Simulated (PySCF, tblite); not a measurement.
# B2H11N3Si2: geometry, infrared bands and NMR shifts

Aim: predict the infrared bands and NMR shifts of B2H11N3Si2 (`BNB(N)[SiH2]N[SiH3]`).

Computed with tblite 0.8.0 and PySCF 2.14.0, with density-fitted response routines of our own, on a single molecule in the gas phase. Atoms count from 0, in the outputs and in this text.

### 1 The starting structure

18 atoms, charge 0, multiplicity 1; geometry from: force field or distance geometry start.

Bonds of the start (Å): B0–N1 1.51, N1–B2 1.53, B2–N3 1.54, B2–Si4 1.94, Si4–N5 1.76, N5–Si6 1.76, B0–H7 1.17, B0–H8 1.19, N1–H9 1.07, N3–H10 1.04, N3–H11 1.04, Si4–H12 1.48, Si4–H13 1.47, N5–H14 1.02, Si6–H15 1.50, Si6–H16 1.46, Si6–H17 1.49.

### 2 Relaxing the molecule with GFN2-xTB

The job: settings as JSON, then the geometry in Å.

```
{"job": {"kind": "relax", "xc": "GFN2-xTB", "basis": "xTB"}, "charge": 0, "multiplicity": 1}
B     -1.403400     1.798200    -0.318100
N     -1.621300     0.745700     0.742100
B     -1.390700    -0.599700     0.060700
N     -2.292200    -0.918300    -1.142400
Si     0.412500    -1.289300    -0.071000
N      1.445200    -0.305400    -1.109100
Si     2.884800     0.350200    -0.338900
H     -2.243600     2.581700    -0.525500
H     -0.327500     1.945600    -0.805700
H     -2.618300     0.760700     1.119200
H     -1.852000    -1.645300    -1.744800
H     -3.279100    -1.110600    -0.889400
H      0.346200    -2.655500    -0.637800
H      0.971500    -1.474200     1.273900
H      1.002700     0.255100    -1.839400
H      3.186800    -0.407400     0.915100
H      2.723300     1.750300     0.026100
H      4.046300     0.224500    -1.255900
```

Launch:

```sh
> OMP_NUM_THREADS=1 python probes_run.py task.json out
```

This one command runs all jobs of the session in turn.

Output:

```text
step      E/eV     max force
  0    -553.46765    2.923
  1    -553.92365    2.040
  2    -554.33475    1.962
  3    -554.44760    1.026
  4    -554.56704    0.825
  5    -554.63680    1.124
  6    -554.71645    1.092
  7    -554.77811    0.777
  8    -554.84945    0.727
  9    -554.90559    0.852
 10    -554.97301    0.831
 11    -555.04410    0.804
 12    -555.10591    0.720
 13    -555.14828    0.896
 14    -555.18483    0.697
 15    -555.21697    0.440
 16    -555.25476    0.667
 17    -555.27942    0.627
 18    -555.29954    0.323
 19    -555.31342    0.312
 20    -555.32542    0.324
 21    -555.33865    0.524
 22    -555.35299    0.451
 23    -555.36540    0.260
 24    -555.37344    0.258
 25    -555.38096    0.275
 26    -555.39079    0.282
 27    -555.40029    0.244
 28    -555.41062    0.241
 29    -555.41996    0.227
 30    -555.42678    0.196
 31    -555.43137    0.160
 32    -555.43537    0.164
 33    -555.44042    0.274
 34    -555.44796    0.362
 35    -555.45708    0.310
 36    -555.46341    0.169
 37    -555.46715    0.149
 38    -555.47133    0.193
 39    -555.47592    0.268
 40    -555.48191    0.242
 41    -555.48973    0.288
 42    -555.49781    0.318
 43    -555.50551    0.296
 44    -555.51446    0.315
 45    -555.52142    0.194
 46    -555.52629    0.281
 47    -555.53067    0.206
 48    -555.53615    0.191
 49    -555.54605    0.229
 50    -555.55091    0.281
 51    -555.55681    0.215
 52    -555.56202    0.165
 53    -555.56764    0.212
 54    -555.57285    0.274
 55    -555.57725    0.197
 56    -555.58026    0.153
 57    -555.58265    0.240
 58    -555.58533    0.267
 59    -555.58834    0.220
 60    -555.59193    0.146
 61    -555.59337    0.120
 62    -555.59452    0.108
 63    -555.59548    0.132
 64    -555.59692    0.145
 65    -555.59913    0.169
 66    -555.60110    0.139
 67    -555.60276    0.123
 68    -555.60435    0.152
 69    -555.60606    0.204
 70    -555.60756    0.168
 71    -555.60889    0.088
 72    -555.61003    0.089
 73    -555.61168    0.142
 74    -555.61348    0.156
 75    -555.61496    0.096
 76    -555.61585    0.071
 77    -555.61659    0.067
 78    -555.61745    0.092
 79    -555.61837    0.093
 80    -555.61903    0.070
 81    -555.61943    0.065
 82    -555.61969    0.036
 83    -555.61990    0.035
 84    -555.62008    0.045
 85    -555.62034    0.065
 86    -555.62061    0.041
 87    -555.62088    0.031
 88    -555.62107    0.037
 89    -555.62122    0.041
 90    -555.62138    0.031
 91    -555.62155    0.027
 92    -555.62173    0.036
 93    -555.62192    0.045
 94    -555.62213    0.059
 95    -555.62232    0.035
 96    -555.62248    0.030
 97    -555.62260    0.029
 98    -555.62273    0.037
 99    -555.62293    0.054
100    -555.62328    0.075
101    -555.62385    0.091
102    -555.62459    0.085
103    -555.62531    0.065
104    -555.62595    0.057
105    -555.62645    0.047
106    -555.62691    0.067
107    -555.62739    0.048
108    -555.62777    0.035
109    -555.62802    0.042
110    -555.62818    0.067
111    -555.62840    0.041
112    -555.62863    0.032
113    -555.62908    0.035
114    -555.62930    0.045
115    -555.62972    0.048
116    -555.62997    0.038
117    -555.63014    0.042
118    -555.63029    0.049
119    -555.63055    0.050
120    -555.63092    0.041
121    -555.63130    0.042
122    -555.63160    0.035
123    -555.63183    0.042
124    -555.63201    0.031
125    -555.63225    0.035
126    -555.63257    0.035
127    -555.63300    0.037
128    -555.63352    0.057
129    -555.63400    0.063
130    -555.63443    0.062
131    -555.63488    0.049
132    -555.63520    0.044
133    -555.63550    0.059
134    -555.63610    0.069
135    -555.63679    0.067
136    -555.63754    0.060
137    -555.63831    0.067
138    -555.63899    0.059
139    -555.63950    0.062
140    -555.64003    0.073
141    -555.64074    0.075
142    -555.64213    0.080
143    -555.64461    0.122
144    -555.64700    0.128
145    -555.64875    0.075
146    -555.64931    0.107
147    -555.64881    0.160
148    -555.65064    0.045
149    -555.65095    0.038
150    -555.65136    0.047
151    -555.65194    0.055
152    -555.65237    0.054
153    -555.65284    0.074
154    -555.65325    0.057
155    -555.65381    0.058
156    -555.65436    0.053
157    -555.65486    0.065
158    -555.65524    0.057
159    -555.65556    0.056
160    -555.65583    0.063
161    -555.65625    0.046
162    -555.65682    0.050
163    -555.65728    0.046
164    -555.65761    0.039
165    -555.65805    0.034
166    -555.65842    0.047
167    -555.65869    0.038
168    -555.65888    0.034
169    -555.65905    0.029
170    -555.65928    0.030
171    -555.65958    0.040
172    -555.65993    0.062
173    -555.66053    0.082
174    -555.66142    0.067
175    -555.66266    0.073
176    -555.66329    0.098
177    -555.66415    0.083
178    -555.66423    0.194
179    -555.66444    0.181
180    -555.66571    0.051
181    -555.66612    0.033
182    -555.66698    0.063
183    -555.66754    0.085
184    -555.66822    0.061
185    -555.66895    0.061
186    -555.66969    0.083
187    -555.66990    0.106
188    -555.67090    0.076
189    -555.67147    0.071
190    -555.67258    0.054
191    -555.67295    0.071
192    -555.67359    0.058
193    -555.67425    0.120
194    -555.67463    0.081
195    -555.67498    0.046
196    -555.67539    0.029
197    -555.67564    0.040
198    -555.67589    0.039
199    -555.67605    0.036
200    -555.67617    0.023
201    -555.67626    0.017
202    -555.67635    0.015
203    -555.67642    0.023
204    -555.67650    0.022
205    -555.67658    0.021
206    -555.67667    0.022
207    -555.67674    0.020
208    -555.67681    0.016
209    -555.67686    0.016
210    -555.67692    0.022
211    -555.67701    0.023
212    -555.67712    0.028
213    -555.67724    0.023
214    -555.67736    0.032
215    -555.67748    0.022
216    -555.67761    0.031
217    -555.67772    0.025
218    -555.67780    0.024
219    -555.67786    0.019
220    -555.67793    0.017
221    -555.67799    0.014
222    -555.67805    0.015
223    -555.67809    0.016
224    -555.67814    0.019
225    -555.67819    0.020
226    -555.67825    0.017
227    -555.67830    0.014
228    -555.67834    0.015
229    -555.67837    0.013
230    -555.67839    0.010
231    -555.67842    0.010
```

Step by step: (not every step is listed)

```tsv
step	energy from step 0 (eV)	largest force (eV/Å)
0	0.0000	2.9232
1	-0.4560	2.0398
2	-0.8671	1.9616
3	-0.9799	1.0261
4	-1.0994	0.8254
5	-1.1691	1.1235
6	-1.2488	1.0916
7	-1.3105	0.7770
8	-1.3818	0.7267
29	-1.9523	0.2273
50	-2.0833	0.2811
71	-2.1412	0.0883
92	-2.1541	0.0358
113	-2.1614	0.0351
134	-2.1685	0.0694
155	-2.1862	0.0584
176	-2.1956	0.0983
197	-2.2080	0.0404
218	-2.2101	0.0244
226	-2.2106	0.0170
227	-2.2106	0.0136
228	-2.2107	0.0147
229	-2.2107	0.0130
230	-2.2107	0.0101
231	-2.2108	0.0101
```

Distances of close pairs at the start and the end, largest changes first:

```tsv
bond	before (Å)	after (Å)	change (Å)
B2–N3	1.537	1.396	-0.141
B0–N1	1.510	1.394	-0.116
N1–B2	1.526	1.443	-0.083
N1–H9	1.066	1.014	-0.053
N3–H10	1.042	1.005	-0.037
Si6–H15	1.496	1.461	-0.035
N5–Si6	1.759	1.726	-0.033
N3–H11	1.037	1.009	-0.028
```

The final coordinates are the input of the step that follows.

### 3 Infrared spectrum with GFN2-xTB

The job: settings as JSON, then the geometry in Å.

```
{"job": {"kind": "ir", "xc": "GFN2-xTB", "basis": "xTB"}, "charge": 0, "multiplicity": 1}
B     -1.602161     2.021524     0.081122
N     -2.100617     0.811305    -0.399234
B     -1.491997    -0.496731    -0.402024
N     -2.277418    -1.539501    -0.896485
Si     0.326222    -0.861725     0.234297
N      1.477320     0.081923    -0.677418
Si     3.201823     0.012325    -0.664676
H     -2.259571     2.991007    -0.008463
H     -0.538610     2.056576     0.570599
H     -3.032563     0.838792    -0.796640
H     -1.958968    -2.490885    -0.952122
H     -3.218547    -1.426833    -1.241795
H      0.783417    -2.255309     0.017046
H      0.570281    -0.659917     1.683797
H      1.098856     0.944872    -1.034495
H      3.579675    -1.393688    -0.784479
H      3.794558     0.577654     0.555452
H      3.639541     0.794929    -1.825659
```

Output:

```text
mode    cm-1     km/mol
  1      34.0      2.24
  2      53.7      0.96
  3      67.5      0.80
  4      95.8      0.35
  5     129.1      0.97
  6     172.3      2.12
  7     191.3      3.70
  8     278.8      2.59
  9     289.8      1.32
 10     362.4     47.47
 11     400.2     23.20
 12     447.4      9.76
 13     503.2     31.83
 14     546.4      1.60
 15     552.7     32.97
 16     564.8     26.20
 17     576.1     59.22
 18     582.5    135.01
 19     611.2     61.85
 20     714.1    174.59
 21     735.1    321.80
 22     764.1    201.19
 23     804.2    105.29
 24     818.0    341.21
 25     828.8     82.29
 26     835.4     35.21
 27     856.0    391.50
 28     864.9    157.22
 29     916.7     11.88
 30     979.3    315.41
 31    1126.5     40.71
 32    1205.5    313.76
 33    1221.2     39.78
 34    1254.1     64.32
 35    1332.6      2.01
 36    1407.5    439.94
 37    1545.9     90.40
 38    2066.5    492.13
 39    2105.6    248.48
 40    2187.9    466.23
 41    2217.5    305.53
 42    2270.8    298.30
 43    2593.4    187.03
 44    2633.0    198.19
 45    3378.1     25.32
 46    3449.6      9.79
 47    3467.3      0.48
 48    3530.1      5.15
```

Which atoms move in the most intense modes:

```tsv
cm⁻¹	km/mol	atoms
735	321.8	H12 47 %, H13 31 %
818	341.2	H17 30 %, H16 24 %, H15 18 %, Si6 15 %
856	391.5	H12 43 %, H13 42 %
979	315.4	N5 56 %, H14 20 %, Si6 12 %
1206	313.8	H14 70 %, N5 19 %
1408	439.9	N1 44 %, B0 23 %, H9 16 %, B2 11 %
2066	492.1	H13 65 %, H12 31 %
2188	466.2	H16 88 %
```

### 4 Nuclear shieldings: PBE0/pcSseg-1

The job, as its differences from that of step 3:

```diff
@@ -1,2 +1,2 @@
-{"job": {"kind": "ir", "xc": "GFN2-xTB", "basis": "xTB"}, "charge": 0, "multiplicity": 1}
+{"job": {"kind": "nmr", "xc": "PBE0", "basis": "pcSseg-1"}, "charge": 0, "multiplicity": 1}
 B     -1.602161     2.021524     0.081122
```

Level: GIAO PBE0/pcSseg-1 NMR shielding, non-relativistic, gas phase.

Output:

```text
coarse grid: 15432 points
cycle   1  E = -799.0268980175  dE =  5.127e-01  |g| = 6.000e-01  |ddm| = 3.697e+00
cycle   2  E = -798.9637527780  dE =  6.315e-02  |g| = 8.126e-01  |ddm| = 1.185e+00
cycle   3  E = -799.1061746952  dE = -1.424e-01  |g| = 8.965e-02  |ddm| = 7.709e-01
cycle   4  E = -799.1080130572  dE = -1.838e-03  |g| = 2.564e-02  |ddm| = 1.024e-01
cycle   5  E = -799.1081321513  dE = -1.191e-04  |g| = 1.190e-02  |ddm| = 2.683e-02
cycle   6  E = -799.1081626701  dE = -3.052e-05  |g| = 1.879e-03  |ddm| = 9.342e-03
cycle   7  E = -799.1081636250  dE = -9.549e-07  |g| = 3.391e-04  |ddm| = 2.658e-03
final grid: 138336 points
cycle   8  E = -799.1365803893  dE = -3.281e-05  |g| = 9.066e-03  |ddm| = 2.589e-02
cycle   9  E = -799.1365650817  dE =  1.531e-05  |g| = 1.260e-02  |ddm| = 1.565e-02
cycle  10  E = -799.1365981342  dE = -3.305e-05  |g| = 9.296e-04  |ddm| = 9.020e-03
cycle  11  E = -799.1365983605  dE = -2.263e-07  |g| = 2.116e-04  |ddm| = 1.011e-03
cycle  12  E = -799.1365983679  dE = -7.432e-09  |g| = 1.011e-04  |ddm| = 2.099e-04
cycle  13  E = -799.1365983701  dE = -2.199e-09  |g| = 1.869e-05  |ddm| = 9.062e-05
cycle  14  E = -799.1365983702  dE = -8.208e-11  |g| = 3.623e-06  |ddm| = 2.273e-05
converged SCF energy = -799.1365983702

GIAO shielding tensors (ppm)
atom      isotropic    diamagn.    paramagn.     s11        s22        s33       span
  0 B       55.213     198.726    -143.513     20.957     24.447    120.234     99.277
  1 N       91.601     320.713    -229.111    -42.134    100.081    216.856    258.990
  2 B       68.220     201.109    -132.889     34.943     57.158    112.560     77.617
  3 N      162.501     316.827    -154.326     78.684    194.452    214.367    135.683
  4 Si     400.525     882.202    -481.677    359.984    371.341    470.250    110.266
  5 N      275.926     326.861     -50.935    252.233    263.218    312.329     60.096
  6 Si     403.642     879.223    -475.581    355.807    380.535    474.584    118.777
  7 H       26.466      30.243      -3.777     25.299     26.612     27.487      2.188
  8 H       26.291      33.596      -7.305     23.457     26.065     29.349      5.892
  9 H       25.532      30.471      -4.939     22.073     27.064     27.459      5.385
 10 H       27.904      31.431      -3.527     22.184     26.527     35.002     12.818
 11 H       28.183      30.248      -2.065     23.470     25.305     35.773     12.303
 12 H       26.933      31.226      -4.293     23.774     25.984     31.041      7.267
 13 H       26.605      30.518      -3.913     23.385     24.988     31.442      8.057
 14 H       32.672      35.952      -3.280     22.201     31.497     44.317     22.116
 15 H       27.067      28.767      -1.700     23.524     25.776     31.903      8.379
 16 H       26.907      28.449      -1.541     23.124     25.030     32.567      9.443
 17 H       26.969      28.208      -1.239     23.338     25.187     32.383      9.045
```

Wall time 30 s (1 thread of Arm Neoverse V1, shared host); peak memory 0.9 GiB.

Shifts follow as δ = σ(reference) − σ, with reference shieldings (ppm) from runs at the same level and on the same kind of geometry: 1H TMS 31.72, 29Si TMS 349.2, 15N NH3 267.7, 11B BF3·OEt2 100.1. The references are single molecules in the gas phase, so shifts against H2O, NH3, PH3, H3PO4 or CFCl3 are not on the usual liquid scales and can be off by tens of ppm. Atoms listed in one row are averaged.

```tsv
atoms	environment	σ (ppm)	δ (ppm)
H9	hydrogen on a nitrogen bonded to 2 B	25.53	6.18
H7, H8	hydrogen on a boron bonded to N	26.38	5.34
H12, H13	hydrogen on a silicon bonded to B, N	26.77	4.95
H15, H16, H17	hydrogen on a silicon bonded to N	26.98	4.74
H10, H11	hydrogen on a nitrogen bonded to B	28.04	3.67
H14	hydrogen on a nitrogen bonded to 2 Si	32.67	-0.95
B0	boron bonded to N, 2 H	55.2	44.9
B2	boron bonded to 2 N, Si	68.2	31.8
N1	nitrogen bonded to 2 B, H	91.6	176.1
N3	nitrogen bonded to B, 2 H	162.5	105.2
N5	nitrogen bonded to 2 Si, H	275.9	-8.2
Si4	silicon bonded to B, N, 2 H	400.5	-51.4
Si6	silicon bonded to N, 3 H	403.6	-54.5
```

The run also stored atomic charges by several schemes (e):

```tsv
atoms	Mulliken	IAO	Hirshfeld	ESP fit
B0	0.11	0.01	0.12	0.20
N1	-0.51	-0.42	-0.21	-0.42
B2	0.19	0.05	0.11	0.24
N3	-0.45	-0.53	-0.24	-0.86
Si4	0.64	0.72	0.29	0.46
N5	-0.85	-0.93	-0.33	-0.75
Si6	0.63	0.76	0.35	0.52
```

Mayer bond orders: B0–N1 1.31, N1–B2 1.05, B2–N3 1.31, B2–Si4 0.94, Si4–N5 0.92, N5–Si6 0.98.

### 5 Results

```
                                                              quantity                                    value
                             strongest single infrared mode (GFN2-xTB)                    2066 cm⁻¹, 492 km/mol
                                          zero-point energy (GFN2-xTB)                            78.0 kcal/mol
1H shifts against TMS (PBE0/pcSseg-1, means over atoms taken as alike)  6.18, 5.34, 4.95, 4.74, 3.67, -0.95 ppm
                           11B shifts against BF3·OEt2 (PBE0/pcSseg-1)                           44.9, 31.8 ppm
                                15N shifts against NH3 (PBE0/pcSseg-1)                   176.1, 105.2, -8.2 ppm
                               29Si shifts against TMS (PBE0/pcSseg-1)                         -51.4, -54.5 ppm
```

**Reading.** The optimisation took 231 steps and gained 2.211 eV; among the close pairs (by a distance rule), B2–N3 changed most, from 1.537 to 1.396 Å. All 48 modes are real, so the xTB geometry is a minimum. The strongest single mode, at 2066 cm⁻¹, moves mainly H13. GFN2-xTB is a fitted tight-binding method: band positions and strengths are rough. Its intensities can rank the bands wrongly. At PBE0/pcSseg-1: The largest span, 259 ppm, is at N1, where the paramagnetic term is -229 ppm.
